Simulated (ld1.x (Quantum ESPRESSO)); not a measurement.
# Potentials for Fr that differ in a few settings

Aim: generate and test one potential in full, then change a few of its settings and see what happens to hardness, ghosts and transferability.

The numbers are computed with ld1.x (Quantum ESPRESSO) 7.5 (PBE, fully relativistic, spin-unpolarised reference atom).

6 further runs of the same task are left out: 6 that didn't finish.

**1. Settings**

The settings as typed:

- element: francium (Fr, Z = 87)
- type: ultrasoft
- frozen core: [Xe] 4f14 5d10
- valence charge: 9
- reference configuration: 6s2 6p6 6d0.5 7s0.5 7p0
- partial waves: 6s (bound): rcut 2.50, rcutus 2.70 bohr; 7s (bound): rcut 2.50, rcutus 2.70 bohr; 6p (bound): rcut 2.95, rcutus 3.25 bohr; 7p (bound, empty): rcut 2.95, rcutus 3.25 bohr; 6d (bound): rcut 4.05, rcutus 4.70 bohr; 6d channel at 1.05 Ry: rcut 4.05, rcutus 4.70 bohr; 5f channel at -0.2 Ry: rcut 3.85, rcutus 5.25 bohr; 5f channel at 1.15 Ry: rcut 3.85, rcutus 5.25 bohr
- local potential: all-electron potential smoothed inside 2.05 bohr (lloc = -1)
- core correction: not asked for
- augmentation charge: PSQ, inside the norm-conserving radii

**2. Generation of the first potential**

The input, Fr.in:

```
 &input
   title='Fr', zed=87., rel=2, dft='PBE', iswitch=3,
   config='[Rn] 5f-2 6d0.5 7s0.5 7p0', rel_dist='average',
   nld=7, rlderiv=5.70, eminld=-4.0, emaxld=5.0, deld=0.02
 /
 &inputp
   pseudotype=3, tm=.true., lloc=-1, rcloc=2.05,
   nlcc=.false.,
   which_augfun='PSQ', rmatch_augfun_nc=.true.,
   file_pseudopw='Fr.UPF', file_wfcaegen='ae.wfc', file_wfcncgen='nc.wfc', file_beta='beta', file_chi='chi', file_wfcusgen='us.wfc'
 /
8
6S  1  0   2.00   0.00  2.50  2.70  0.0
7S  2  0   0.50   0.00  2.50  2.70  0.0
6P  2  1   6.00   0.00  2.95  3.25  0.0
7P  3  1   0.00   0.00  2.95  3.25  0.0
6D  3  2   0.50   0.00  4.05  4.70  0.0
6D  3  2   0.00   1.05  4.05  4.70  0.0
5F  4  3  -2.00  -0.20  3.85  5.25  0.0
5F  4  3  -2.00   1.15  3.85  5.25  0.0
 &test
   configts(1)='6s2 6p6 6d0.5 7s0.5 7p0'
 /
```

Launch:

```
ld1.x < Fr.in > Fr.out
```

The output, Fr.out (without the banner and most projector matrices):

```text
     Program LD1 v.7.5
 classical turning point too close to mesh           7           0          -1
 classical turning point too close to mesh           7           1           1
 classical turning point too close to mesh           7           1          -2
     --------------------------- All-electron run ----------------------------

     Fr
     dirac relativistic calculation

     atomic number is 87.00
     dft =PBE   lsd =0 sic =0 latt =0  beta=0.20 tr2=1.0E-14
     Exchange-correlation= PBE
                           (   1   4   3   4   0   0   0)
     mesh =1287 r(mesh) = 100.39294 a.u. xmin = -7.00 dx = 0.01250
     1 Ry =  13.60569312 eV, c = 137.03599908

     n l j   nl                  e(Ry)          e(Ha)          e(eV)
     Spin orbit split results
     1 0 0.5 1S 1( 2.00)     -7438.9310     -3719.4655   -101211.8121
     2 0 0.5 2S 1( 2.00)     -1359.4441      -679.7220    -18496.1791
     2 1 0.5 2P 1( 2.00)     -1308.1184      -654.0592    -17797.8575
     2 1 1.5 2P 1( 4.00)     -1094.2197      -547.1098    -14887.6173
     3 0 0.5 3S 1( 2.00)      -335.2706      -167.6353     -4561.5883
     3 1 0.5 3P 1( 2.00)      -312.0585      -156.0292     -4245.7716
     3 1 1.5 3P 1( 4.00)      -263.5203      -131.7602     -3585.3769
     4 0 0.5 4S 1( 2.00)       -81.1122       -40.5561     -1103.5873
     4 1 0.5 4P 1( 2.00)       -70.8549       -35.4274      -964.0295
     4 1 1.5 4P 1( 4.00)       -58.5765       -29.2882      -796.9738
     3 2 1.5 3D 1( 4.00)      -226.1479      -113.0740     -3076.8993
     3 2 2.5 3D 1( 6.00)      -216.0388      -108.0194     -2939.3574
     5 0 0.5 5S 1( 2.00)       -16.2502        -8.1251      -221.0952
     5 1 0.5 5P 1( 2.00)       -12.4899        -6.2449      -169.9336
     5 1 1.5 5P 1( 4.00)        -9.8606        -4.9303      -134.1601
     4 2 1.5 4D 1( 4.00)       -42.0643       -21.0322      -572.3146
     4 2 2.5 4D 1( 6.00)       -39.7811       -19.8906      -541.2495
     6 0 0.5 6S 1( 2.00)        -2.1012        -1.0506       -28.5880
     5 2 1.5 5D 1( 4.00)        -4.4501        -2.2250       -60.5461
     5 2 2.5 5D 1( 6.00)        -4.0853        -2.0427       -55.5835
     4 3 2.5 4F 1( 6.00)       -18.1976        -9.0988      -247.5907
     4 3 3.5 4F 1( 8.00)       -17.6377        -8.8188      -239.9727
     6 1 0.5 6P 1( 2.00)        -1.1677        -0.5838       -15.8870
     6 1 1.5 6P 1( 4.00)        -0.8331        -0.4166       -11.3350
     6 2 1.5 6D 1( 0.20)        -0.0357        -0.0178        -0.4852
     6 2 2.5 6D 1( 0.30)        -0.0303        -0.0152        -0.4125
     7 0 0.5 7S 1( 0.50)        -0.1740        -0.0870        -2.3681
     7 1 0.5 7P 1( 0.00)        -0.0697        -0.0348        -0.9483
     7 1 1.5 7P 1( 0.00)        -0.0556        -0.0278        -0.7564
     Averaged results
     1 0     1S 1( 2.00)     -7438.9310     -3719.4655   -101211.8121
     2 0     2S 1( 2.00)     -1359.4441      -679.7220    -18496.1791
     2 1     2P 1( 6.00)     -1165.5193      -582.7596    -15857.6973
     3 0     3S 1( 2.00)      -335.2706      -167.6353     -4561.5883
     3 1     3P 1( 6.00)      -279.6997      -139.8499     -3805.5085
     4 0     4S 1( 2.00)       -81.1122       -40.5561     -1103.5873
     4 1     4P 1( 6.00)       -62.6693       -31.3346      -852.6591
     3 2     3D 1(10.00)      -220.0824      -110.0412     -2994.3742
     5 0     5S 1( 2.00)       -16.2502        -8.1251      -221.0952
     5 1     5P 1( 6.00)       -10.7370        -5.3685      -146.0846
     4 2     4D 1(10.00)       -40.6944       -20.3472      -553.6755
     6 0     6S 1( 2.00)        -2.1012        -1.0506       -28.5880
     5 2     5D 1(10.00)        -4.2312        -2.1156       -57.5686
     4 3     4F 1(14.00)       -17.8776        -8.9388      -243.2376
     6 1     6P 1( 6.00)        -0.9446        -0.4723       -12.8523
     6 2     6D 1( 0.50)        -0.0325        -0.0162        -0.4416
     7 0     7S 1( 0.50)        -0.1740        -0.0870        -2.3681
     7 1     7P 1( 0.00)        -0.0603        -0.0301        -0.8203

     final scf error:  1.4E-15 reached in  28 iterations

     Etot =  -48657.451683 Ry,  -24328.725841 Ha, -662018.355742 eV

     Ekin =   58061.553560 Ry,   29030.776780 Ha,  789967.679984 eV
     Encl = -124293.898862 Ry,  -62146.949431 Ha,-1691104.644973 eV
     Eh   =   18440.909471 Ry,    9220.454735 Ha,  250901.355170 eV
     Exc  =    -866.015852 Ry,    -433.007926 Ha,  -11782.745923 eV

     normalization and overlap integrals

     s(1S/1S) =  1.000000  <r> =   0.0148  <r2> =    0.0003  r(max) =   0.0090
     s(2S/2S) =  1.000000  <r> =   0.0614  <r2> =    0.0045  r(max) =   0.0528
     s(2P/2P) =  1.000000  <r> =   0.0501  <r2> =    0.0032  r(max) =   0.0386
     s(2P/2P) =  1.000000  <r> =   0.0597  <r2> =    0.0043  r(max) =   0.0466
     s(3S/3S) =  1.000000  <r> =   0.1598  <r2> =    0.0294  r(max) =   0.1491
     s(3P/3P) =  1.000000  <r> =   0.1506  <r2> =    0.0265  r(max) =   0.1383
     s(3P/3P) =  1.000000  <r> =   0.1679  <r2> =    0.0328  r(max) =   0.1548
     s(4S/4S) =  1.000000  <r> =   0.3499  <r2> =    0.1383  r(max) =   0.3317
     s(4P/4P) =  1.000000  <r> =   0.3495  <r2> =    0.1392  r(max) =   0.3276
     s(4P/4P) =  1.000000  <r> =   0.3849  <r2> =    0.1684  r(max) =   0.3621
     s(3D/3D) =  1.000000  <r> =   0.1453  <r2> =    0.0248  r(max) =   0.1205
     s(3D/3D) =  1.000000  <r> =   0.1505  <r2> =    0.0264  r(max) =   0.1236
     s(5S/5S) =  1.000000  <r> =   0.7505  <r2> =    0.6301  r(max) =   0.7023
     s(5P/5P) =  1.000000  <r> =   0.7893  <r2> =    0.7004  r(max) =   0.7291
     s(5P/5P) =  1.000000  <r> =   0.8719  <r2> =    0.8545  r(max) =   0.8058
     s(4D/4D) =  1.000000  <r> =   0.3850  <r2> =    0.1710  r(max) =   0.3531
     s(4D/4D) =  1.000000  <r> =   0.3960  <r2> =    0.1807  r(max) =   0.3621
     s(6S/6S) =  1.000000  <r> =   1.7665  <r2> =    3.5009  r(max) =   1.5826
     s(5D/5D) =  1.000000  <r> =   1.0167  <r2> =    1.1804  r(max) =   0.8906
     s(5D/5D) =  1.000000  <r> =   1.0495  <r2> =    1.2585  r(max) =   0.9246
     s(4F/4F) =  1.000000  <r> =   0.3945  <r2> =    0.1839  r(max) =   0.3116
     s(4F/4F) =  1.000000  <r> =   0.4002  <r2> =    0.1892  r(max) =   0.3156
     s(6P/6P) =  1.000000  <r> =   2.0551  <r2> =    4.7861  r(max) =   1.7711
     s(6P/6P) =  1.000000  <r> =   2.3501  <r2> =    6.2807  r(max) =   2.0069
     s(6D/6D) =  1.000000  <r> =   6.9253  <r2> =   62.3410  r(max) =   4.0414
     s(6D/6D) =  1.000000  <r> =   7.6411  <r2> =   75.4280  r(max) =   4.7545
     s(7S/7S) =  1.000000  <r> =   5.4973  <r2> =   34.5748  r(max) =   4.5226
     s(7P/7P) =  1.000000  <r> =   7.9648  <r2> =   73.2999  r(max) =   6.4986
     s(7P/7P) =  1.000000  <r> =   9.0575  <r2> =   94.3598  r(max) =   7.4565

     ------------------------ End of All-electron run ------------------------

     --------------------- Generating US pseudopotential ---------------------

      Generating local potential from pseudized AE potential:
      Matching radius rcloc =   2.0500

      Local pseudo, rcloc= 2.032 Estimated cut-off energy=     6.05 Ry

     Fully relativistic calculation: |psi|^2

     Wfc 6S LC norm =  0.99980837 SC norm =  0.00019163 missing  0.00000000

     Wfc 7S LC norm =  0.99998205 SC norm =  0.00001742 missing  0.00000053

     Wfc 6P LC norm =  0.99986042 SC norm =  0.00013958 missing  0.00000000

     Wfc 6P LC norm =  0.99989402 SC norm =  0.00010597 missing  0.00000001

     Wfc 7P LC norm =  0.99999256 SC norm =  0.00000738 missing  0.00000006

     Wfc 7P LC norm =  0.99999429 SC norm =  0.00000485 missing  0.00000086

     Wfc 6D LC norm =  0.99998679 SC norm =  0.00001312 missing  0.00000009

     Wfc 6D LC norm =  0.99998956 SC norm =  0.00000926 missing  0.00000119
      Wfc-us  6S rcutus= 2.675  Estimated cut-off energy=     7.61 Ry
      Wfc-us  7S rcutus= 2.675  Estimated cut-off energy=    15.03 Ry
      Wfc-us  6P rcutus= 3.268  Estimated cut-off energy=     8.02 Ry
      Wfc-us  6P rcutus= 3.268  Estimated cut-off energy=     7.81 Ry
      Wfc-us  7P rcutus= 3.268  Estimated cut-off energy=    14.79 Ry
      Wfc-us  7P rcutus= 3.268  Estimated cut-off energy=    13.43 Ry
      Wfc-us  6D rcutus= 4.755  Estimated cut-off energy=     4.93 Ry
      Wfc-us  6D rcutus= 4.755  Estimated cut-off energy=     4.90 Ry
      Wfc-us  6D rcutus= 4.755  Estimated cut-off energy=     4.71 Ry
      Wfc-us  6D rcutus= 4.755  Estimated cut-off energy=     4.61 Ry
      Wfc-us  5F rcutus= 5.255  Estimated cut-off energy=    10.01 Ry
      Wfc-us  5F rcutus= 5.255  Estimated cut-off energy=    10.01 Ry
      Wfc-us  5F rcutus= 5.255  Estimated cut-off energy=     6.11 Ry
      Wfc-us  5F rcutus= 5.255  Estimated cut-off energy=     6.06 Ry

     Q pseudized with Bessel functions
     Expected ecutrho=      70.7310 due to l1=  0   l2=  3

     ------------------- End of pseudopotential generation -------------------

 classical turning point too close to mesh           7           0          -1
 classical turning point too close to mesh           7           1           1
 classical turning point too close to mesh           7           1          -2
     [... the all-electron block is printed once more ...]


     Computing logarithmic derivative in   5.69940
     Computing logarithmic derivative in   5.69940
     Computing the partial wave expansion
     R is outside the sphere for l=    0 j= 0.50
     R is outside the sphere for l=    0 j= 0.50
     R is outside the sphere for l=    1 j= 0.50
     R is outside the sphere for l=    1 j= 0.50
     R is outside the sphere for l=    1 j= 1.50
     R is outside the sphere for l=    1 j= 1.50
     R is outside the sphere for l=    2 j= 1.50
     R is outside the sphere for l=    2 j= 1.50
     R is outside the sphere for l=    2 j= 2.50
     R is outside the sphere for l=    2 j= 2.50
     R is outside the sphere for l=    3 j= 2.50
     R is outside the sphere for l=    3 j= 2.50
     R is outside the sphere for l=    3 j= 3.50
     R is outside the sphere for l=    3 j= 3.50

     ---------------------- Testing the pseudopotential ----------------------

     Fr
     dirac relativistic calculation

     atomic number is 87.00   valence charge is  9.00
     dft =PBE   lsd =0 sic =0 latt =0  beta=0.20 tr2=1.0E-14
     mesh =1287 r(mesh) = 100.39294 xmin = -7.00 dx = 0.01250

     n l  j  nl             e AE (Ry)       e PS (Ry)    De AE-PS (Ry)
     1 0 0.5 6S   1( 2.00)       -2.10118       -2.10118       -0.00000
     2 1 0.5 6P   1( 2.00)       -1.16767       -1.16767       -0.00000
     2 1 1.5 6P   1( 4.00)       -0.83311       -0.83311       -0.00000
     3 2 1.5 6D   1( 0.20)       -0.03566       -0.03566        0.00000
     3 2 2.5 6D   1( 0.30)       -0.03032       -0.03032       -0.00000
     2 0 0.5 7S   1( 0.50)       -0.17405       -0.17405       -0.00000
     3 1 0.5 7P   1( 0.00)       -0.06970       -0.06970       -0.00000
     3 1 1.5 7P   1( 0.00)       -0.05559       -0.05559       -0.00000

     eps = 6.8E-15  iter = 37

     Etot =  -48657.451683 Ry,  -24328.725841 Ha, -662018.355742 eV
     Etotps =   -39.072365 Ry,     -19.536182 Ha,    -531.606603 eV

     Ekin =      10.705355 Ry,       5.352678 Ha,     145.653780 eV
     Encl =     -82.759365 Ry,     -41.379682 Ha,   -1125.998518 eV
     Ehrt =      30.837434 Ry,      15.418717 Ha,     419.564658 eV
     Ecxc =      -5.874140 Ry,      -2.937070 Ha,     -79.921740 eV
     Epseu=       8.018351 Ry,       4.009175 Ha,     109.095217 eV

     ---------------------- End of pseudopotential test ----------------------
```

Run time: 3.5 s. Hardware: 1 thread, shared host. (Generation and the later configuration tests together.)

**3. Transferability test**

The input, Fr.test.in:

```
 &input
   title='Fr', zed=87., rel=2, dft='PBE', iswitch=2,
   config='[Rn] 5f-2 6d0.5 7s0.5 7p0', rel_dist='average'
 /
 &test
   file_pseudo='Fr.UPF', nconf=8,
   configts(1)='6s2 6p6 6d0.5 7s0.5 7p0',
   configts(2)='6s2 6p6 6d0 7s1 7p0',
   configts(3)='6s2 6p6 6d0 7s0 7p0',
   configts(4)='6s2 6p6 6d0 7s0.5 7p0',
   configts(5)='6s1 6p6 6d0 7s1 7p0',
   configts(6)='6s2 6p6 6d0 7s0 7p1',
   configts(7)='6s2 6p6 6d1 7s0 7p0',
   configts(8)='6s2 6p5 6d0 7s1 7p0'
 /
```

Launch:

```
ld1.x < Fr.test.in > Fr.test.out
```

Fr.test.out, the pseudopotential blocks, each with the warnings that came before it, shortened:

```text
     ---------------------- Testing the pseudopotential ----------------------

     Fr
     dirac relativistic calculation

     atomic number is 87.00   valence charge is  9.00
     dft =PBE   lsd =0 sic =0 latt =0  beta=0.20 tr2=1.0E-14
     mesh =1287 r(mesh) = 100.39294 xmin = -7.00 dx = 0.01250

     n l  j  nl             e AE (Ry)       e PS (Ry)    De AE-PS (Ry)
     1 0 0.5 6S   1( 2.00)       -2.10118       -2.10118       -0.00000
     2 1 0.5 6P   1( 2.00)       -1.16767       -1.16767       -0.00000
     2 1 1.5 6P   1( 4.00)       -0.83311       -0.83311       -0.00000
     3 2 1.5 6D   1( 0.20)       -0.03566       -0.03566        0.00000
     3 2 2.5 6D   1( 0.30)       -0.03032       -0.03032       -0.00000
     2 0 0.5 7S   1( 0.50)       -0.17405       -0.17405       -0.00000
     3 1 0.5 7P   1( 0.00)       -0.06970       -0.06970       -0.00000
     3 1 1.5 7P   1( 0.00)       -0.05559       -0.05559       -0.00000

     eps = 7.9E-15  iter = 50

     Etot =  -48657.451683 Ry,  -24328.725841 Ha, -662018.355742 eV
     Etotps =   -39.072365 Ry,     -19.536182 Ha,    -531.606605 eV

     Ekin =      10.705356 Ry,       5.352678 Ha,     145.653784 eV
     Encl =     -82.759365 Ry,     -41.379682 Ha,   -1125.998522 eV
     Ehrt =      30.837434 Ry,      15.418717 Ha,     419.564659 eV
     Ecxc =      -5.874140 Ry,      -2.937070 Ha,     -79.921741 eV
     Epseu=       8.018350 Ry,       4.009175 Ha,     109.095214 eV

     ---------------------- End of pseudopotential test ----------------------

     Warning: convergence not achieved
     ---------------------- Testing the pseudopotential ----------------------

     Fr
     [...]
     n l  j  nl             e AE (Ry)       e PS (Ry)    De AE-PS (Ry)
     1 0 0.5 6S   1( 2.00)       -2.07659       -2.09628        0.01969  !
     2 1 0.5 6P   1( 2.00)       -1.14307       -1.15822        0.01516  !
     2 1 1.5 6P   1( 4.00)       -0.80869       -0.81903        0.01034  !
     3 2 1.5 6D   1( 0.00)       -0.01962       -0.02550        0.00589  !
     3 2 2.5 6D   1( 0.00)       -0.01451       -0.01437       -0.00014
     2 0 0.5 7S   1( 1.00)       -0.15962       -0.15919       -0.00043
     3 1 0.5 7P   1( 0.00)       -0.05569       -0.05531       -0.00038
     3 1 1.5 7P   1( 0.00)       -0.04095       -0.04072       -0.00023

     eps = 3.6E+01  iter =201

     Etot =  -48657.522676 Ry,  -24328.761338 Ha, -662019.321649 eV
     Etotps =   -39.142117 Ry,     -19.571059 Ha,    -532.555636 eV
     dEtot_ae =      -0.070993 Ry
     dEtot_ps =      -0.069752 Ry,   Delta E=      -0.001240 Ry

     [...]
     ---------------------- End of pseudopotential test ----------------------
```

7 tests gave no usable energy difference (6s2 6p6 6d0 7s1 7p0; 6s2 6p6 6d0 7s0 7p0; 6s2 6p6 6d0 7s0.5 7p0; 6s1 6p6 6d0 7s1 7p0; others); the test run stopped with "negative rho".

**4. Logarithmic derivatives**

Taken from the files of the generation run. The phase is arctan(r·u′/u) with u = r·R, unwrapped, with energies in Ry. A pole is an energy at which the radial function vanishes at the test radius. The pseudo phase is shifted by a multiple of π to meet the all-electron one at the reference energy. Levels narrower than the energy grid can be missing from the poles. Left out: s, p1/2, f5/2, f7/2, where the overlap operator is not positive , so their phases aren't trusted. The last column is the largest difference on the grid between −1 and +1 Ry.

| channel | radius (bohr) | reference (Ry) | poles AE | poles PS | window around the reference with phases within 0.05 rad (Ry) | largest difference near zero (rad) |
| --- | --- | --- | --- | --- | --- | --- |
| p3/2 | 5.70 | -0.06 | -0.82, 0.67, 2.69 | -0.82, 0.66, 2.49, 4.32 | below 1.4 | 0.001 |
| d3/2 | 5.70 | -0.04 | 0.16, 1.48, 3.69 | 0.16, 1.46, 2.59, 4.86 | below 1.8 | 0.015 |
| d5/2 | 5.70 | -0.03 | 0.19, 1.53, 3.77 | 0.18, 1.50, 2.54, 4.86 | below 1.8 | 0.015 |

Phases (rad) along the scan:

| E (Ry) | d5/2 AE | d5/2 PS | d3/2 AE | d3/2 PS |
| --- | --- | --- | --- | --- |
| -4.00 | 1.483 | 1.483 | 1.483 | 1.483 |
| -3.52 | 1.477 | 1.477 | 1.477 | 1.477 |
| -3.04 | 1.470 | 1.470 | 1.470 | 1.470 |
| -2.56 | 1.460 | 1.460 | 1.460 | 1.460 |
| -2.08 | 1.448 | 1.448 | 1.448 | 1.448 |
| -1.60 | 1.430 | 1.430 | 1.430 | 1.430 |
| -1.12 | 1.402 | 1.402 | 1.402 | 1.402 |
| -0.64 | 1.343 | 1.342 | 1.342 | 1.342 |
| -0.16 | 1.007 | 1.006 | 0.986 | 0.985 |
| 0.32 | -1.715 | -1.718 | -1.752 | -1.756 |
| 0.80 | -3.803 | -3.818 | -4.047 | -4.056 |
| 1.28 | -4.639 | -4.641 | -4.655 | -4.657 |
| 1.76 | -4.765 | -4.796 | -4.779 | -4.808 |
| 2.24 | -4.952 | -7.682 | -5.016 | -7.640 |
| 2.72 | -7.443 | -7.897 | -7.553 | -7.888 |
| 3.20 | -7.772 | -8.075 | -7.786 | -8.061 |
| 3.68 | -7.844 | -10.583 | -7.852 | -10.576 |
| 4.16 | -7.896 | -10.907 | -7.906 | -10.908 |
| 4.64 | -7.977 | -10.975 | -8.004 | -10.975 |

**5. Cutoff and ghost test in a Bessel basis**

This step uses the generator's waves and projectors in a separate script. Basis: spherical Bessel functions vanishing at 20 bohr, q² up to the cutoff; potential fixed at the reference.

No cutoffs are read. The overlap operator is not positive in s, p1/2, f5/2, f7/2 (lowest eigenvalue -1.171), so the test is not defined there. The ghost test is not conclusive.

[end of part 1 of 2]
